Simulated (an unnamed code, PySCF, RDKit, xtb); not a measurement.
**Which structure has the formula CHBNSe+?**

Only the formula CHBNSe+ is given (charge +1). Aim: find the structure of lowest free energy at 298.15 K, then its properties.

The funnel: GFN2-xTB relaxations, single points with a density functional, relaxations at B3LYP/6-31G*, harmonic vibrations, and a last energy at a higher level. All values are calculated.

12 further runs of the same task are left out: 12 set aside as unsound or not needed.

### Step 1. Drawing up candidates

All bonding patterns within simple valence rules are listed by program: one Lewis structure each, at most two rings and one unusual centre or charged pair. O–O, O–halogen and N–halogen bonds and N–N–N chains are not drawn. That gives 75 candidates, of which 1 could not be built in three dimensions.

c022 [Se-][N+]1=[C+]B1; c039 [C]=[N+]1B[Se]1; c052 [C+]#[Se]B=N; c065 B1C2=N[Se@+]12; c069 N1=C2[SeH+]B12; c070 B1=CN=[Se+]1; c086 B=[Se+][N+]#[C-]; c088 [C+]#[Se@@H]1B=N1; c119 [CH+]=[b-]1n[se+]1; c121 N=BC#[Se+]; c124 B1=[Se@@]2C=[N+]12; c156 B1=C[Se+]=N1; c184 [Se]=[n+]1bc1; c189 [C+]#[B-]N=[SeH+]; c210 [B+]=[N+]1[CH-][Se]1; c212 N=[B-]1[C+]=[Se+]1; c228 B1=C2[Se][N@H+]12; c243 [CH+]=B[Se]#N; c264 [Se]=c1b[nH+]1; c278 B=C1N=[Se+]1; c304 [C+]#[Se]1=NB1; c312 B#[Se][N+]#C; c313 C1=[N+]2[Se]B12; c314 [C]=[NH+]B=[Se] (triplet); c316 [NH+]1=C2[Se]B12; c319 B=[Se+]C#N; c345 [B+]=C1N[Se]1; c375 B#[N+]C=[Se]; c381 [CH-]=[N+]1B=[Se+]1; c411 B#C[Se+]=N; c428 B#C[NH+]=[Se]; c432 [CH+]=[Se+][B-]#N; c436 [C+]1=[Se@@H]2=NB12; c480 [C]=[NH+]B=[Se]; c485 [Se]=[B-]1[C+]=[NH+]1; c500 N=c1b[se+]1; c518 B#CN=[SeH+]; c525 [C+]#[B-][NH+]=[Se]; c541 b1c2[nH][se@+]1-2; c543 [B+]=[NH+][C-]=[Se]; and 34 more.

Candidates are built by distance geometry, with a force field where one applies, in up to four conformers (letters a to d). 16 starts with atoms placed at random are added, to find patterns that the rules miss.

### Step 2. Cheap relaxation of all starts

All 98 starts are relaxed the same way. One of them, c485a (enumerated, embedded by distance geometry and UFF), in full:

The input, start.xyz:

```xyz
5
c485a
C     -0.071449     0.284288    -2.804965
B      0.987811    -0.618533    -3.063599
N      0.602147    -0.078773    -1.718695
Se     2.185193    -1.690146    -3.856343
H      0.753943    -0.007004    -0.656823
```

Started as:

```console
$ xtb start.xyz --gfn 2 --opt --chrg 1
```

The program printed, cut to the lines that bear on the results:

```text
* xtb version 6.7.1
[...]
          :  # basis functions                  23          :
[...]
          :  # electrons                        18          :
[...]
          :  Hamiltonian                  GFN2-xTB          :
[...]
          :  net charge                          1          :
          :  unpaired electrons                  0          :
[...]
   *** convergence criteria satisfied after 17 iterations ***
[...]
   *** GEOMETRY OPTIMIZATION CONVERGED AFTER 11 ITERATIONS ***
[...]
   *** convergence criteria satisfied after 3 iterations ***
[...]
         ::                     SUMMARY                     ::
         :::::::::::::::::::::::::::::::::::::::::::::::::::::
         :: total energy              -9.412484961187 Eh    ::
         :: gradient norm              0.001082824128 Eh/a0 ::
         :: HOMO-LUMO gap              1.320911621024 eV    ::
         ::.................................................::
         :: SCC energy                -9.536766758779 Eh    ::
         :: -> isotropic ES            0.121031391370 Eh    ::
         :: -> anisotropic ES         -0.006082806538 Eh    ::
         :: -> anisotropic XC          0.008936854010 Eh    ::
         :: -> dispersion             -0.002310526558 Eh    ::
         :: repulsion energy           0.124281797592 Eh    ::
         :: add. restraining           0.000000000000 Eh    ::
         :: total charge               1.000000000000 e     ::
         :::::::::::::::::::::::::::::::::::::::::::::::::::::
[...]
         9        2.0000           -0.6136662             -16.6987 (HOMO)
        10                         -0.5651236             -15.3778 (LUMO)
[...]
     #   Z          covCN         q      C6AA      α(0)
     1   6 C        1.808     0.020    30.663     8.948
     2   5 B        2.639     0.235    18.167     7.193
     3   7 N        2.606     0.040    20.565     6.735
     4  34 Se       0.908     0.441   212.985    25.577
     5   1 H        0.860     0.264     0.833     1.430
[...]
     #   Z sym  total        # sym  WBO       # sym  WBO       # sym  WBO
 ---------------------------------------------------------------------------
     1   6 C    3.039 --     3 N    1.998     2 B    0.626     4 Se   0.385
     2   5 B    3.532 --     4 Se   2.148     3 N    0.753     1 C    0.626
     3   7 N    3.726 --     1 C    1.998     5 H    0.884     2 B    0.753
     4  34 Se   2.635 --     2 B    2.148     1 C    0.385
     5   1 H    0.931 --     3 N    0.884
 ---------------------------------------------------------------------------
[...]
molecular dipole:
                 x           y           z       tot (Debye)
 q only:        2.649      -1.711      -5.220
   full:        2.396      -1.349      -4.367      13.117
molecular quadrupole (traceless):
[...]
          | TOTAL ENERGY               -9.412484961187 Eh   |
          | GRADIENT NORM               0.001082824128 Eh/α |
          | HOMO-LUMO GAP               1.320911621024 eV   |
           -------------------------------------------------
[...]
```

### Step 3. Distinct minima at GFN2-xTB

98 of the 98 relaxations converged; 36 ended on a minimum already found. 62 distinct structures remain, the lowest 22 here:

```csv
label,start,SMILES after,spin,energy (kcal/mol),note
c826a,drawn,B=[N+]=C=[Se],singlet,0.0,
c981a,drawn,C#[N+]B=[Se],singlet,12.5,
c541a,drawn,[NH+]#CB=[Se],singlet,18.3,bonds changed
c022a,drawn,B=C=[N+]=[Se],singlet,31.2,bonds changed
c212a,drawn,N=BC#[Se+],singlet,33.2,bonds changed
c121a,drawn,N=BC#[Se+],singlet,33.4,
c637a,drawn,N=BC#[Se+],singlet,34.0,bonds changed
c070a,drawn and random,[Se][B]1[CH][N]1 ‡,singlet,49.9,bonds changed
c553,random and drawn,[N][C][BH][Se] ‡,singlet,60.5,
c945,random,[N][C]1[BH][Se]1 ‡,singlet,64.4,
c069a,drawn,[C][N][B][SeH] ‡,singlet,66.7,bonds changed
c821a,drawn,N#CB=[SeH+],singlet,66.8,
c561b,drawn,[CH+]=BN=[Se],singlet,66.8,
c561a,drawn,[CH+]=BN=[Se],singlet,67.2,
c777,random and drawn,[Se]=[B-]1[C+]=[NH+]1,singlet,67.4,
c210a,drawn,B#[N+]C=[Se],singlet,69.4,bonds changed
c662a,drawn,[C+]#[N+][BH-]=[Se],singlet,69.8,
c264a,drawn,[Se]=c1b[nH+]1,singlet,72.1,
c319a,drawn,B=[Se+]C#N,singlet,73.2,
c039a,drawn,[C]=[N+]1B[Se]1,singlet,76.2,
c304a,drawn,[BH+][N+]1=[C-][Se]1,singlet,79.3,bonds changed
c668,random,[C]=[NH+]B=[Se],singlet,82.5,
```

‡ marks the bonded skeleton alone, with all bonds drawn single: no Lewis structure was assigned that passes a check against the bond lengths.

GFN2-xTB has no spin polarisation, so it can't rank spin states and is rough for open shells.

### Step 4. Second filter: single points

A choice of the minima (the low ones first, few conformers of a pattern, up to a cap) and the lowest that fell apart get a single point at r2SCAN-D4/def2-SVP on the tight-binding geometry, and one at HF/STO-3G for comparison. The lowest singlets are also tried as triplets at the same geometry (label ending in t). The first, c826a:

The input, input.yaml:

```yaml
crystal:
  periodic: [false, false, false]
  atoms:
    - {symbol: C, position_ang: [-1.200464, 1.869430, -3.221498]}
    - {symbol: B, position_ang: [-3.030084, 0.581532, -2.068836]}
    - {symbol: N, position_ang: [-2.091826, 1.212720, -2.657260]}
    - {symbol: Se, position_ang: [-0.054913, 2.769893, -3.968498]}
    - {symbol: H, position_ang: [-3.887032, 0.035387, -1.547791]}
basis:
  gaussian: {orbitals: def2-SVP}
total_charge: 1
hamiltonian: {xc: {name: r2SCAN}, dispersion: d4}
scf: {lower_state_search: off}
output: {orbitals: {seedname: orbitals}}
```

Started as:

```console
$ dft run input.yaml --threads 1 --pin off --max-ram 2610MiB --events-out events.jsonl --progress --plain --runs-dir runs
```

The program printed, cut to the lines that bear on the results:

```text
Warning: RAYON_NUM_THREADS=1 ignored (pool sized by the plan → 1); use --threads N
Functional definition: r2SCAN
  name "r2SCAN"
[...]
888 factors; their error is unknown
[...]
mean field -68548.25135985 eV, -2519.1017738011 hartree, gradient 5.2e-6 eV, S^2 0.000000; 0 other end points of the search recorded, 0 dependent functions left out
reference -68548.25136876 eV, -2519.1017741284 hartree; 26, 26 occupied and 53, 53 virtual orbitals, 888 factors
Total energy: -68548.27386051 eV, -2519.1026006848 hartree
Checks for a lower state left out: stability, starts, cluster_reference, orbital_swaps, neighbouring_geometries, increment
```

Wall time 3.3 s (1 thread of AMD EPYC (Zen 3), shared host).

Relative energies in kcal/mol, each column from its lowest structure that stays in one piece:

```csv
label,SMILES,spin,GFN2-xTB,HF/STO-3G,r2SCAN-D4/def2-SVP
c826a,B=[N+]=C=[Se],singlet,0.0,0.0,0.0
c981a,C#[N+]B=[Se],singlet,12.5,9.5,3.6
c541a,[NH+]#CB=[Se],singlet,18.3,15.7,6.2
c022a,B=C=[N+]=[Se],singlet,31.2,76.3,53.0
c981at,C#[N+]B=[Se],triplet,–,–,60.2
c541at,[NH+]#CB=[Se],triplet,–,–,64.0
c826at,B=[N+]=C=[Se],triplet,–,–,73.2
c920a,[B][Se].[CH][N] ‡,singlet,101.7,142.6,117.8
```

‡ marks the bonded skeleton alone, with all bonds drawn single: no Lewis structure was assigned that passes a check against the bond lengths.

### Step 5. Refinement at B3LYP/6-31G*

3 candidates are relaxed at B3LYP/6-31G* (chosen among the lowest in one piece). The first, c826a:

The input, input.yaml:

```yaml
crystal:
  periodic: [false, false, false]
  atoms:
    - {symbol: C, position_ang: [-1.200464, 1.869430, -3.221498]}
    - {symbol: B, position_ang: [-3.030084, 0.581532, -2.068836]}
    - {symbol: "N", position_ang: [-2.091826, 1.212720, -2.657260]}
    - {symbol: Se, position_ang: [-0.054913, 2.769893, -3.968498]}
    - {symbol: H, position_ang: [-3.887032, 0.035387, -1.547791]}
basis:
  gaussian:
    orbitals: 6-31G_st_-spherical.json
total_charge: 1
magnetization:
  spin_polarized: false
hamiltonian:
  xc: {name: B3LYP}
scf:
  lower_state_search: "off"
relax:
  f_tol: 0.003
```

The basis set 6-31G* is read from a file made from the Basis Set Exchange's data (not shown).

Started as:

```console
$ dft run input.yaml --threads 1 --pin off --max-ram 2610MiB --events-out events.jsonl --progress --plain --runs-dir runs
```

The program printed, cut to the lines that bear on the results:

```text
Warning: RAYON_NUM_THREADS=1 ignored (pool sized by the plan → 1); use --threads N
[...]
Functional definition: B3LYP
  name "B3LYP"
[...]
857 factors; integrals over basis functions are off by at most 1.9e-4 eV
[...]
mean field -68553.55669354 eV, -2519.2967412179 hartree, gradient 5.2e-6 eV, S^2 0.000000; 0 other end points of the search recorded, 0 dependent functions left out
[...]
reference -68553.55689811 eV, -2519.2967487358 hartree; 26, 26 occupied and 50, 50 virtual orbitals, 857 factors
relax step   1: F+E_penalty+E_count = -68553.55669354 eV  Δ(F+E_penalty+E_count) = +0.000e0 eV  max|allowed force component| = 8.232e-1 eV/Å  Δτ_max = 0.0000 Å  (16 SCF iters, accepted)
[...]
relax step   4: F+E_penalty+E_count = -68553.58865250 eV  Δ(F+E_penalty+E_count) = -1.169e-3 eV  max|allowed force component| = 2.390e-2 eV/Å  Δτ_max = 0.0267 Å  (22 SCF iters, accepted)
[...]
relax step   5: F+E_penalty+E_count = -68553.58866818 eV  Δ(F+E_penalty+E_count) = -1.568e-5 eV  max|allowed force component| = 1.682e-3 eV/Å  Δτ_max = 0.0029 Å  (15 SCF iters, accepted)
Total energy: -68553.58887362 eV, -2519.2979238140 hartree
Atom 0 at    -1.210632     1.894622    -3.224942 Å, force     0.000858     0.000963    -0.000559 eV/Å
Atom 1 at    -3.043055     0.587115    -2.067100 Å, force    -0.001682    -0.001273     0.001116 eV/Å
Atom 2 at    -2.111862     1.251277    -2.655452 Å, force     0.000467     0.000649    -0.000365 eV/Å
Atom 3 at    -0.008973     2.752676    -3.984291 Å, force     0.000018    -0.000358     0.000021 eV/Å
Atom 4 at    -3.889797    -0.016728    -1.532098 Å, force     0.000339     0.000020    -0.000212 eV/Å
Dipole moment:    -0.912088    -0.650866     0.576319 e Å
Checks for a lower state left out: stability, starts, cluster_reference, orbital_swaps, neighbouring_geometries, increment
```

Wall time 30 s (1 thread of AMD EPYC (Zen 3), shared host).

Energy change by step (eV): 0.0000, -0.0273, -0.0308, -0.0320, -0.0320.

After the run. Bond lengths: C1–N3 1.245 Å, B2–N3 1.286 Å, C1–Se4 1.660 Å, B2–H5 1.170 Å. Angles: C1–N3–B2 180.0°, N3–C1–Se4 180.0°, N3–B2–H5 180.0°.

### Step 6. The relaxed candidates

```csv
label,spin,r2SCAN-D4/def2-SVP (kcal/mol),"B3LYP/6-31G*, relaxed (kcal/mol)",time
c826a,singlet,0.0,0.0,30 s
c981a,singlet,3.6,3.9,32 s
c541a,singlet,6.2,8.3,28 s
```

c826a: Bond lengths: C1–N3 1.245 Å, B2–N3 1.286 Å, C1–Se4 1.660 Å, B2–H5 1.170 Å. Angles: C1–N3–B2 180.0°, N3–C1–Se4 180.0°, N3–B2–H5 180.0°.

c981a: Bond lengths: C1–N3 1.155 Å, B2–N3 1.414 Å, B2–Se4 1.722 Å, C1–H5 1.082 Å. Angles: C1–N3–B2 180.0°, N3–B2–Se4 180.0°, N3–C1–H5 180.0°.

c541a: Bond lengths: C1–B2 1.500 Å, C1–N3 1.154 Å, B2–Se4 1.719 Å, N3–H5 1.013 Å. Angles: C1–B2–Se4 180.0°, B2–C1–N3 180.0°, C1–N3–H5 180.0°.

### Step 7. Are they minima? Harmonic frequencies

The lowest few in one piece go on as finalists. Harmonic vibrations at B3LYP/6-31G* test each finalist and give the zero-point energy and the thermal terms. The first, c826a:

The input, input.yaml:

```yaml
crystal:
  periodic: [false, false, false]
  atoms:
    - symbol: C
      position_ang: [0.000000, 0.000000, -1.163422]
    - symbol: B
      position_ang: [0.000000, 0.000000, 1.367970]
    - symbol: "N"
      position_ang: [0.000000, 0.000000, 0.081740]
    - symbol: Se
      position_ang: [0.000000, 0.000000, -2.823799]
    - symbol: H
      position_ang: [0.000000, 0.000000, 2.537511]
basis:
  gaussian:
    orbitals: 6-31G_st_-spherical.json
total_charge: 1
hamiltonian:
  xc: {name: B3LYP}
scf:
  lower_state_search: off
phonons: {}
```

The basis set 6-31G* is read from a file made from the Basis Set Exchange's data (not shown).

Started as:

```console
$ dft run input.yaml --threads 1 --pin off --max-ram 2610MiB --events-out events.jsonl --progress --plain --runs-dir runs
```

The program printed, cut to the lines that bear on the results:

```text
Warning: RAYON_NUM_THREADS=1 ignored (pool sized by the plan → 1); use --threads N
[... 2 set-up lines as earlier in the session ...]
[...]
855 factors; integrals over basis functions are off by at most 4.4e-4 eV
[...]
mean field -68553.58866396 eV, -2519.2979161090 hartree, gradient 5.7e-6 eV, S^2 0.000000; 0 other end points of the search recorded, 0 dependent functions left out
[...]
reference -68553.58886940 eV, -2519.2979236589 hartree; 26, 26 occupied and 50, 50 virtual orbitals, 855 factors
[...]
855 factors; integrals over basis functions are off by at most 4.4e-4 eV
mean field -68553.58864313 eV, -2519.2979153437 hartree, gradient 1.8e-6 eV, S^2 0.000000; 0 other end points of the search recorded, 0 dependent functions left out
[...]
reference -68553.58884857 eV, -2519.2979228935 hartree; 26, 26 occupied and 50, 50 virtual orbitals, 855 factors
[...]
reference -68553.58878079 eV, -2519.2979204027 hartree; 26, 26 occupied and 50, 50 virtual orbitals, 855 factors
Total energy: -68553.58886940 eV, -2519.2979236589 hartree
Atom 0 at     0.000000     0.000000    -1.163422 Å, force    -0.000000     0.000000    -0.001298 eV/Å
Atom 1 at     0.000000     0.000000     1.367970 Å, force    -0.000000    -0.000000     0.002458 eV/Å
Atom 2 at     0.000000     0.000000     0.081740 Å, force     0.000000     0.000000    -0.000959 eV/Å
Atom 3 at     0.000000     0.000000    -2.823799 Å, force     0.000000     0.000000     0.000160 eV/Å
Atom 4 at     0.000000     0.000000     2.537511 Å, force     0.000000     0.000000    -0.000360 eV/Å
Dipole moment:    -0.000000     0.000000     1.260026 e Å
Vibrations: 174.74 174.74 467.19 467.19 606.11 730.81 730.81 1515.81 2053.91 2946.34 cm⁻¹, zero-point energy 0.611717 eV
Checks for a lower state left out: stability, starts, cluster_reference, orbital_swaps, neighbouring_geometries, increment
```

Run time: 2.2 min. Hardware: 1 thread of AMD EPYC (Zen 3), shared host.

### Step 8. Thermal terms of the finalists

At 298.15 K and 1 atm, ideal gas, rigid rotor and harmonic oscillator:

```csv
label,SMILES,spin,point group,lowest mode (cm⁻¹),zero-point (kcal/mol),G − E (kcal/mol)
c826a,B=[N+]=C=[Se],singlet,C∞v,175,14.1,-2.0
c981a,C#[N+]B=[Se],singlet,C∞v,163,14.6,-1.7
c541a,[NH+]#CB=[Se],singlet,C∞v,152,14.6,-1.8
```

### Step 9. The final energy

Each finalist gets a single point at CCSD(T)/def2-TZVPP.

c826a, CCSD(T)/def2-TZVPP:

The input, input.yaml:

```yaml
crystal:
  periodic: [false, false, false]
  atoms:
    - {symbol: C, position_ang: [0.000000, 0.000000, -1.163422]}
    - {symbol: B, position_ang: [0.000000, 0.000000, 1.367970]}
    - {symbol: N, position_ang: [0.000000, 0.000000, 0.081740]}
    - {symbol: Se, position_ang: [0.000000, 0.000000, -2.823799]}
    - {symbol: H, position_ang: [0.000000, 0.000000, 2.537511]}
basis:
  gaussian:
    orbitals: def2-TZVPP
total_charge: 1
correlation:
  method: ccsd_t
  frozen_orbitals: {B: 1, Se: 9, C: 1, "N": 1, H: 0}
```

Started as:

```console
$ dft run input.yaml --threads 1 --pin off --max-ram 2610MiB --events-out events.jsonl --progress --plain --runs-dir runs
```

The program printed, cut to the lines that bear on the results:

```text
Warning: RAYON_NUM_THREADS=1 ignored (pool sized by the plan → 1); use --threads N
Functional definition: HF
  name "HF"
[...]
998 factors; integrals over basis functions are off by at most 1.2e-3 eV
[...]
mean field -68496.12774131 eV, -2517.1862661500 hartree, gradient 2.0e-6 eV, S^2 0.000000; 1 other end points of the search recorded, 0 dependent functions left out; unrestricted orbitals would lower it
12 core orbitals not correlated: weight in the atoms' cores, before any rotation towards them, 1.000 or more for the frozen orbitals, at most 0.000 for the correlated occupied ones
reference -68496.12774131 eV, -2517.1862661500 hartree; 14, 14 occupied and 129, 129 virtual orbitals, 998 factors
second order -18.52789864 eV of doubles, -0.00000000 eV of singles
cycle   1  -17.69641447 eV  change    8.3e-1 eV  update   1.5e-1
[...]
cycle  10  -18.51121208 eV  change   -1.9e-5 eV  update   1.5e-5
perturbative correction -1.06796700 eV, -0.0392470632 hartree
Total energy: -68515.70692038 eV, -2517.9057877098 hartree
```

Wall time 44 s (1 thread of AMD EPYC (Zen 3), shared host); peak memory 0.73 GiB.

### Step 10. c981a at CCSD(T)/def2-TZVPP

The input, input.yaml:

```yaml
crystal:
  periodic: [false, false, false]
  atoms:
    - {symbol: C, position_ang: [0.000000, 0.000000, -1.386695]}
    - {symbol: B, position_ang: [0.000000, 0.000000, 1.182383]}
    - {symbol: N, position_ang: [0.000000, 0.000000, -0.231555]}
    - {symbol: Se, position_ang: [0.000000, 0.000000, 2.904728]}
    - {symbol: H, position_ang: [0.000000, 0.000000, -2.468861]}
basis:
  gaussian: {orbitals: def2-TZVPP}
correlation: {method: ccsd_t, frozen_orbitals: {B: 1, Se: 9, C: 1, "N": 1, H: 0}}
total_charge: 1
```

Started as:

```console
$ dft run input.yaml --threads 1 --pin off --max-ram 2610MiB --events-out events.jsonl --progress --plain --runs-dir runs
```

The program printed, cut to the lines that bear on the results:

```text
Warning: RAYON_NUM_THREADS=1 ignored (pool sized by the plan → 1); use --threads N
[... 2 set-up lines as earlier in the session ...]
[...]
988 factors; integrals over basis functions are off by at most 1.3e-3 eV
[...]
mean field -68496.06574219 eV, -2517.1839877247 hartree, gradient 2.2e-6 eV, S^2 0.000000; 0 other end points of the search recorded, 0 dependent functions left out; unrestricted orbitals would lower it
12 core orbitals not correlated: weight in the atoms' cores, before any rotation towards them, 1.000 or more for the frozen orbitals, at most 0.000 for the correlated occupied ones
reference -68496.06574219 eV, -2517.1839877247 hartree; 14, 14 occupied and 129, 129 virtual orbitals, 988 factors
second order -18.63448337 eV of doubles, -0.00000000 eV of singles
cycle   1  -17.91107033 eV  change    7.2e-1 eV  update   1.6e-1
[...]
cycle  12  -18.72878972 eV  change    2.1e-6 eV  update   5.7e-6
perturbative correction -1.05397535 eV, -0.0387328797 hartree
Total energy: -68515.84850726 eV, -2517.9109909317 hartree
```

Run time: 42 s. Hardware: 1 thread of AMD EPYC (Zen 3), shared host; peak memory 0.73 GiB.

For c826a, c981a, c541a the log finds that unrestricted Hartree-Fock orbitals lie lower, a sign to watch the closed-shell reference there.

### Step 11. The ranking

Energies in kcal/mol from c981a; G adds the thermal terms to the CCSD(T)/def2-TZVPP energy. The columns left of the relaxed level are at the tight-binding geometries.

```csv
label,SMILES,spin,GFN2-xTB,HF/STO-3G,r2SCAN-D4/def2-SVP,B3LYP/6-31G*,HF/def2-TZVPP,MP2/def2-TZVPP,CCSD(T)/def2-TZVPP,G,share at equilibrium,T1
c981a,C#[N+]B=[Se],singlet,0.0,0.0,0.0,0.0,0.0,0.0,0.0,0.0,96.1 %,0.021
c541a,[NH+]#CB=[Se],singlet,5.8,6.2,2.6,4.4,6.1,0.6,2.1,2.0,3.2 %,0.017
c826a,B=[N+]=C=[Se],singlet,-12.5,-9.5,-3.6,-3.9,-1.4,1.0,3.3,2.9,0.7 %,0.020
```

Lowest found: c981a, `C#[N+]B=[Se]`, a singlet of point group C∞v. Bond lengths: C1–N3 1.155 Å, B2–N3 1.414 Å, B2–Se4 1.722 Å, C1–H5 1.082 Å. Angles: C1–N3–B2 180.0°, N3–B2–Se4 180.0°, N3–C1–H5 180.0°.

```xyz
5

C     0.0000    0.0000   -1.3867
B     0.0000    0.0000    1.1824
N     0.0000    0.0000   -0.2316
Se    0.0000    0.0000    2.9047
H     0.0000    0.0000   -2.4689
```

[end of part 1 of 2]
